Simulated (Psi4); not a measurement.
# GaH4N (GaH2(NH2)): CCSD/def2-TZVP

We compute a single-point energy of GaH4N (GaH2(NH2)). The job is set up through a Python script.

The results are computed with Psi4 1.11.

### Step 1. Starting point

GaH4N: 6 atoms, total charge 0, spin state singlet. SMILES: `[H][Ga]([H])[NH2]`. The start is not the relaxed shape. At this shape the atoms don't form one bonded unit as the SMILES string has it.

Bond lengths: Ga1–N4 1.802 Å, Ga1–H3 1.547 Å, N4–H5 1.013 Å, N4–H6 1.014 Å. Angles: Ga1–N4–H5 125.6°, Ga1–N4–H6 126.0°, H3–Ga1–N4 119.0°, H5–N4–H6 108.4°.

### Step 2. The energy at CCSD/def2-TZVP

job.py reads:

```python
import psi4

psi4.set_memory(1600000000)
psi4.set_num_threads(1)
psi4.core.set_output_file('run.log', False)

mol = psi4.geometry("""
Ga
H 1 2.7847
H 1 1.547462 2 121.76167
N 1 1.801507 3 119.04807 2 179.74945
H 4 1.013258 1 125.57846 3 0.60867
H 4 1.013902 5 108.44758 1 -178.4638
units angstrom
symmetry c1
no_reorient
no_com
""")

psi4.set_options({
    'puream': True,
    'e_convergence': 1e-09,
    'd_convergence': 1e-08,
    'scf_type': 'pk',
    'num_frozen_docc': 10,
})

energy_value, wavefunction = psi4.energy('ccsd/def2-TZVP', molecule=mol, return_wfn=True)
print(f'ccsd/def2-TZVP energy: {energy_value:.10f} Eh')
```

Command:

```bash
$ python job.py
```

run.log:

```text
=> Loading Basis Set <=

    Name: DEF2-TZVP
    Role: ORBITAL
    Keyword: BASIS

         ---------------------------------------------------------
                                   SCF
                              RHF Reference
                        1 Threads,   1525 MiB Core
         ---------------------------------------------------------

  ==> Geometry <==

    Molecular point group: c1
    Full point group: C1

    Geometry (in Angstrom), charge = 0, multiplicity = 1:

       Center              X                  Y                   Z               Mass
    ------------   -----------------  -----------------  -----------------  -----------------
         GA           0.001021927322     0.286427192956     0.145746170926    68.925573500000
         H            0.001021927322     0.286427192956     2.930446170926     1.007825032230
         H            0.001021927322     1.602149064701    -0.668817882821     1.007825032230
         N           -0.005864967223    -1.286289496372    -0.732856274348    14.003074004430
         H           -0.001113885979    -1.399067125671    -1.739807319891     1.007825032230
         H            0.010669905238    -2.206227288780    -0.306900500006     1.007825032230

  Running in c1 symmetry.

  Rotational constants: A =      1.87711  B =      0.33297  C =      0.28281 [cm^-1]
  Rotational constants: A =  56274.47454  B =   9982.28784  C =   8478.44928 [MHz]
  Nuclear repulsion =  103.716119588755561

  Charge       = 0
  Multiplicity = 1
  Electrons    = 42
  Nalpha       = 21
  Nbeta        = 21

  ==> Algorithm <==

  SCF Algorithm Type is PK.
  DIIS enabled.
  MOM disabled.
  Fractional occupation disabled.
  Guess Type is SAD.
  Energy threshold   = 1.00e-09
  Density threshold  = 1.00e-08
  Integral threshold = 1.00e-12

  ==> Primary Basis <==

  Basis Set: DEF2-TZVP
    Blend: DEF2-TZVP
    Number of shells: 43
    Number of basis functions: 103
    Number of Cartesian functions: 115
    Spherical Harmonics?: true
    Max angular momentum: 3

  ==> Integral Setup <==

  Using in-core PK algorithm.
   Calculation information:
      Number of atoms:                   6
      Number of AO shells:              43
      Number of primitives:             82
      Number of atomic orbitals:       115
      Number of basis functions:       103

      Integral cutoff                 1.00e-12
      Number of threads:                 1

  Performing in-core PK
  Using 28692092 doubles for integral storage.
  We computed 407069 shell quartets total.
  Whereas there are 447931 unique shell quartets.

  ==> DiskJK: Disk-Based J/K Matrices <==

    J tasked:                  Yes
    K tasked:                  Yes
    wK tasked:                  No
    Memory [MiB]:             1144
    Schwarz Cutoff:          1E-12

  Minimum eigenvalue in the overlap matrix is 4.3266315471E-03.
  Reciprocal condition number of the overlap matrix is 7.0927452166E-04.
    Using symmetric orthogonalization.

  ==> Pre-Iterations <==

  SCF Guess: Superposition of Atomic Densities via on-the-fly atomic UHF (no occupation information).

   -------------------------
    Irrep   Nso     Nmo
   -------------------------
     A        103     103
   -------------------------
    Total     103     103
   -------------------------

  ==> Iterations <==

                        Total Energy        Delta E     RMS |[F,P]|

   @RHF iter SAD: -1975.30525027299063   -1.97531e+03   0.00000e+00
   @RHF iter   1: -1977.90237751544487   -2.59713e+00   2.96787e-02 DIIS/ADIIS
   @RHF iter   2: -1971.08182527678787    6.82055e+00   6.49831e-02 DIIS/ADIIS
   @RHF iter   3: -1979.87869267150586   -8.79687e+00   5.21793e-03 DIIS/ADIIS
   @RHF iter   4: -1979.93533251754548   -5.66398e-02   6.16017e-04 DIIS/ADIIS
   @RHF iter   5: -1979.93830109904161   -2.96858e-03   1.53567e-04 DIIS/ADIIS
   @RHF iter   6: -1979.93845619970011   -1.55101e-04   3.66372e-05 DIIS
   @RHF iter   7: -1979.93846963579017   -1.34361e-05   1.40851e-05 DIIS
   @RHF iter   8: -1979.93847170562208   -2.06983e-06   5.09246e-06 DIIS
   @RHF iter   9: -1979.93847215926348   -4.53641e-07   1.91224e-06 DIIS
   @RHF iter  10: -1979.93847222637919   -6.71157e-08   3.03976e-07 DIIS
   @RHF iter  11: -1979.93847222778481   -1.40562e-09   3.87120e-08 DIIS
   @RHF iter  12: -1979.93847222781278   -2.79670e-11   8.01024e-09 DIIS
  Energy and wave function converged.

  ==> Post-Iterations <==

    Orbital Energies [Eh]
    ---------------------

    Doubly Occupied:

       1A   -378.859804     2A    -48.209822     3A    -42.539218
       4A    -42.537204     5A    -42.535228     6A    -15.559743
       7A     -6.438716     8A     -4.534657     9A     -4.530405
      10A     -4.528297    11A     -1.253406    12A     -1.245125
      13A     -1.244494    14A     -1.241811    15A     -1.237949
      16A     -1.119044    17A     -0.657306    18A     -0.632323
      19A     -0.501243    20A     -0.424045    21A     -0.312884

    Virtual:

      22A      0.029022    23A      0.053351    24A      0.106343
      25A      0.173694    26A      0.189119    27A      0.205865
      28A      0.267177    29A      0.271055    30A      0.303564
      31A      0.339569    32A      0.346900    33A      0.371581
      34A      0.405401    35A      0.419940    36A      0.477876
      37A      0.527242    38A      0.547650    39A      0.554275
      40A      0.609285    41A      0.656332    42A      0.677855
      43A      0.721808    44A      0.744993    45A      0.944230
      46A      0.965867    47A      0.990771    48A      1.003884
      49A      1.068559    50A      1.069997    51A      1.100341
      52A      1.130921    53A      1.152163    54A      1.230865
      55A      1.289862    56A      1.310183    57A      1.451598
      58A      1.531995    59A      1.617846    60A      1.701374
      61A      1.709226    62A      1.757940    63A      1.792799
      64A      1.952965    65A      1.996725    66A      2.081928
      67A      2.127134    68A      2.166859    69A      2.222904
      70A      2.273685    71A      2.436966    72A      2.494518
      73A      2.506015    74A      2.554453    75A      2.573090
      76A      2.651102    77A      2.654309    78A      2.697910
      79A      2.730497    80A      2.751747    81A      2.841400
      82A      2.900859    83A      3.001473    84A      3.234688
      85A      3.471024    86A      3.587532    87A      3.644661
      88A      3.821986    89A      4.208796    90A      4.372561
      91A      4.621461    92A      4.642267    93A      4.665495
      94A      4.783894    95A      5.015942    96A      5.163117
      97A      5.218492    98A      5.395699    99A      5.469772
     100A      5.739117   101A      5.814044   102A      6.056486
     103A     33.065033

    Final Occupation by Irrep:
              A
    DOCC [    21 ]
    NA   [    21 ]
    NB   [    21 ]

  @RHF Final Energy: -1979.93847222781278

   => Energetics <=

    Nuclear Repulsion Energy =            103.7161195887555607
    One-Electron Energy =               -2967.0237416440099878
    Two-Electron Energy =                 883.3691498274416745
    Total Energy =                      -1979.9384722278127811

Computation Completed

Properties will be evaluated at   0.000000,   0.000000,   0.000000 [a0]

Properties computed using the SCF density matrix

 Multipole Moments:

 ------------------------------------------------------------------------------------
     Multipole            Electronic (a.u.)      Nuclear  (a.u.)        Total (a.u.)
 ------------------------------------------------------------------------------------

 L = 1.  Multiply by 2.5417464519 to convert [e a0] to [Debye]
 Dipole X            :          0.0103592            0.0042044            0.0145636
 Dipole Y            :          3.1320852           -3.4799338           -0.3478486
 Dipole Z            :         -0.7574614           -0.7501120           -1.5075734
 Magnitude           :                                                    1.5472518

 ------------------------------------------------------------------------------------

	total time  =          2 seconds =       0.03 minutes
 MINTS: Wrapper to libmints.

   Calculation information:
      Number of threads:                 1
      Number of atoms:                   6
      Number of AO shells:              43
      Number of SO shells:              43
      Number of primitives:             82
      Number of atomic orbitals:       115
      Number of basis functions:       103

      Number of irreps:                  1
      Integral cutoff                 1.00e-12
      Number of functions per irrep: [ 103 ]

 OEINTS: Overlap, kinetic, potential, dipole, and quadrupole integrals
         stored in file 35.

      Computing two-electron integrals...done
      Computed 11794151 non-zero two-electron integrals.
        Stored in file 33.

	Wfn Parameters:
	--------------------
	Wavefunction         = CCSD
	Number of irreps     = 1
	Number of MOs        = 103
	Number of active MOs = 93
	AO-Basis             = NONE
	Semicanonical        = false
	Reference            = RHF
	Print Level          = 1

	IRREP	# MOs	# FZDC	# DOCC	# SOCC	# VIRT	# FZVR
	-----	-----	------	------	------	------	------
	 A	   103	    10	    11	    0	    82	    0
	Transforming integrals...
	IWL integrals will be deleted.
	(OO|OO)...
	Presorting SO-basis two-electron integrals.
	Sorting File: SO Ints (nn|nn) nbuckets = 1
	Constructing frozen core operators
	Starting first half-transformation.
	Sorting half-transformed integrals.
	First half integral transformation complete.
	Starting second half-transformation.
	Two-electron integral transformation complete.
	(OO|OV)...
	Starting second half-transformation.
	Two-electron integral transformation complete.
	(OO|VV)...
	Starting second half-transformation.
	Two-electron integral transformation complete.
	(OV|OO)...
	Starting first half-transformation.
	Sorting half-transformed integrals.
	First half integral transformation complete.
	Starting second half-transformation.
	Two-electron integral transformation complete.
	(OV|OV)...
	Starting second half-transformation.
	Two-electron integral transformation complete.
	(OV|VV)...
	Starting second half-transformation.
	Two-electron integral transformation complete.
	(VV|OO)...
	Starting first half-transformation.
	Sorting half-transformed integrals.
	First half integral transformation complete.
	Starting second half-transformation.
	Two-electron integral transformation complete.
	(VV|OV)...
	Starting second half-transformation.
	Two-electron integral transformation complete.
	(VV|VV)...
	Starting second half-transformation.
	Two-electron integral transformation complete.
	Frozen core energy     =  -1953.97907088898160

	Size of irrep 0 of <ab|cd> integrals:     45.212 (MW) /    361.697 (MB)
	Total:                                    45.212 (MW) /    361.697 (MB)

	Size of irrep 0 of <ia|bc> integrals:      6.065 (MW) /     48.520 (MB)
	Total:                                     6.065 (MW) /     48.520 (MB)

	Size of irrep 0 of tijab amplitudes:       0.814 (MW) /      6.509 (MB)
	Total:                                     0.814 (MW) /      6.509 (MB)

	Nuclear Rep. energy          =    103.71611958875556
	SCF energy                   =  -1979.93847222781278
	One-electron energy          =   -239.61178700805152
	Two-electron energy          =    109.93626608046347
	Reference energy             =  -1979.93847222781415

	total time  =          6 seconds =       0.10 minutes
            **************************
            *                        *
            *        CCENERGY        *
            *                        *
            **************************

    Nuclear Rep. energy (wfn)     =  103.716119588755561
    SCF energy          (wfn)     = -1979.938472227812781
    Reference energy    (file100) = -1979.938472227814145

    Input parameters:
    -----------------
    Wave function   =     CCSD
    Reference wfn   =     RHF
    Brueckner       =     No
    Memory (Mbytes) =     1600.0
    Maxiter         =     50
    R_Convergence   =     1.0e-07
    E_Convergence   =     1.0e-09
    Restart         =     Yes
    DIIS            =     Yes
    AO Basis        =     NONE
    ABCD            =     NEW
    Cache Level     =     2
    Cache Type      =     LOW
    Print Level     =     1
    Num. of threads =     1
    # Amps to Print =     10
    Print MP2 Amps? =     No
    Analyze T2 Amps =     No
    Print Pair Ener =     No
    Local CC        =     No
    SCS-MP2         =     False
    SCSN-MP2        =     False
    SCS-CCSD        =     False

MP2 correlation energy -0.4450820481496018
                Solving CC Amplitude Equations
                ------------------------------
  Iter             Energy              RMS        T1Diag      D1Diag    New D1Diag    D2Diag
  ----     ---------------------    ---------   ----------  ----------  ----------   --------
     0        -0.445082048149602    0.000e+00    0.000000    0.000000    0.000000    0.170762
     1        -0.444388328970429    1.018e-01    0.013932    0.043936    0.043936    0.228050
     2        -0.467159362971161    5.329e-02    0.017281    0.066070    0.066070    0.274106
     3        -0.472977892131340    3.056e-02    0.024208    0.095823    0.095823    0.320120
     4        -0.472039707694000    9.003e-03    0.025673    0.103912    0.103912    0.330460
     5        -0.472349032640756    3.395e-03    0.026301    0.107185    0.107185    0.333824
     6        -0.472375194941287    1.103e-03    0.026493    0.108236    0.108236    0.334429
     7        -0.472354588014794    3.526e-04    0.026507    0.108339    0.108339    0.334375
     8        -0.472355979857410    1.314e-04    0.026510    0.108364    0.108364    0.334361
     9        -0.472360070624958    5.067e-05    0.026512    0.108378    0.108378    0.334384
    10        -0.472358519011183    1.921e-05    0.026511    0.108375    0.108375    0.334382
    11        -0.472359605745823    7.811e-06    0.026511    0.108374    0.108374    0.334383
    12        -0.472359021204173    2.872e-06    0.026511    0.108374    0.108374    0.334382
    13        -0.472359047640421    1.163e-06    0.026511    0.108373    0.108373    0.334382
    14        -0.472359056311942    4.510e-07    0.026511    0.108374    0.108374    0.334382
    15        -0.472359070362296    1.785e-07    0.026511    0.108374    0.108374    0.334382
    16        -0.472359079452122    8.213e-08    0.026511    0.108374    0.108374    0.334382
    17        -0.472359079729937    3.679e-08    0.026511    0.108374    0.108374    0.334382
    18        -0.472359079591964    1.535e-08    0.026511    0.108374    0.108374    0.334382

    Iterations converged.

    Largest TIA Amplitudes:
             10   0         0.0920233545
              9   1         0.0387661450
             10  13         0.0285623594
             10  14        -0.0264704892
             10  15         0.0206631340
              7   0         0.0184022789
              8   0         0.0159716036
             10   8         0.0113490583
             10   6         0.0093088826
             10   4         0.0092169826

    Largest TIjAb Amplitudes:
     10  10   0   0        -0.2783165481
     10  10   0  14        -0.0705432627
     10  10  14   0        -0.0705432627
     10  10   0  15         0.0507814759
     10  10  15   0         0.0507814759
     10  10   0   8        -0.0362583682
     10  10   8   0        -0.0362583682
      9   9  17  17        -0.0341717777
      9   9   1   1        -0.0335459325
     10  10  14  14        -0.0312630795

    SCF energy       (wfn)                    = -1979.938472227812781
    Reference energy (file100)                = -1979.938472227814145

    Opposite-spin MP2 correlation energy      =   -0.330513323287832
    Same-spin MP2 correlation energy          =   -0.114568724861770
    Singles MP2 correlation energy            =   -0.000000000000000
    MP2 correlation energy                    =   -0.445082048149602
      * MP2 total energy                      = -1980.383554275963661

    Opposite-spin CCSD correlation energy     =   -0.368157674058974
    Same-spin CCSD correlation energy         =   -0.104201405532991
    Singles CCSD correlation energy           =    0.000000000000000
    CCSD correlation energy                   =   -0.472359079591964
      * CCSD total energy                     = -1980.410831307406170
```

Standard output:

```text
ccsd/def2-TZVP energy: -1980.4108313074 Eh
```

Run time: 26 s. Hardware: 1 thread of Intel Xeon 6975P-C (Granite Rapids), shared host; peak memory 0.9 GiB.

### Step 3. Results

Level: CCSD/def2-TZVP, 10 core orbitals frozen.

| quantity | value |
| --- | --- |
| total energy | -1980.41083 Eh |
| HOMO energy (Hartree–Fock orbitals) | -8.51 eV |
| LUMO energy (Hartree–Fock orbitals) | 0.79 eV |
| HOMO–LUMO gap (Hartree–Fock orbitals) | 9.30 eV |
| correlation energy (10 core orbitals frozen) | -472.4 mEh |
| T1 diagnostic | 0.027 |

**Reading.** One bond is far stretched, which a spin-restricted single reference describes badly; a broken-symmetry solution may lie lower. The T1 diagnostic of 0.027 is above the customary mark of 0.02, so a single reference may not serve.
